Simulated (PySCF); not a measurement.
# Cs2Te: a search over shapes

Method: PBE0, basis Te def2-TZVP with ECP28, Cs def2-TZVP with ECP46, scalar-relativistic core potentials, no spin–orbit coupling, density fitting; program: PySCF 2.14.0.

### Step 1. The system as given

3 atoms, charge 0, spin multiplicity 1.

Bond lengths: Te1–Cs2 3.680 Å, Te1–Cs3 3.680 Å. Angles: Cs2–Te1–Cs3 180.0°.

```xyz
3
charge 0 multiplicity 1
Te    0.0000    0.0000    0.0000
Cs    0.0000    0.0000    3.6800
Cs    0.0000    0.0000   -3.6800
```

### Step 2. Finding the electronic state

The steps below are one call of a driver around PySCF. For each, scf.py gives the equivalent set-up of the SCF; relaxations use the driver's own optimiser. After this first run the driver tries any further starts and a stability analysis.

Input file scf.py:

```python
from pyscf import gto, scf, dft
mol = gto.M(atom='''
Te     0.000000     0.000000     0.000000
Cs     0.000000     0.000000     3.680000
Cs     0.000000     0.000000    -3.680000''',
    basis={'Te': 'def2-TZVP', 'Cs': 'def2-TZVP'},
    ecp={'Te': 'def2-TZVP', 'Cs': 'def2-TZVP'},
    charge=0, spin=0)
mf = dft.RKS(mol, xc='PBE0')
mf.grids.atom_grid = (50, 194)
aux = {'Te': 'def2-universal-JKFIT', 'Cs': 'def2-universal-JKFIT'}
mf = mf.density_fit(auxbasis=aux)
mf.conv_tol = 1e-08
mf.diis_space = 10
mf.max_cycle = 60
mf.init_guess = 'minao'
mf.verbose = 4
mf.kernel()
```

Command:

```bash
> OMP_NUM_THREADS=2 python axn.py task.json out
```

Q: Estimate the wall time on 2 threads of Intel Xeon at 2.50GHz (Skylake/Cascade Lake), shared host.

About 20 s, with a peak of 0.34 GiB.
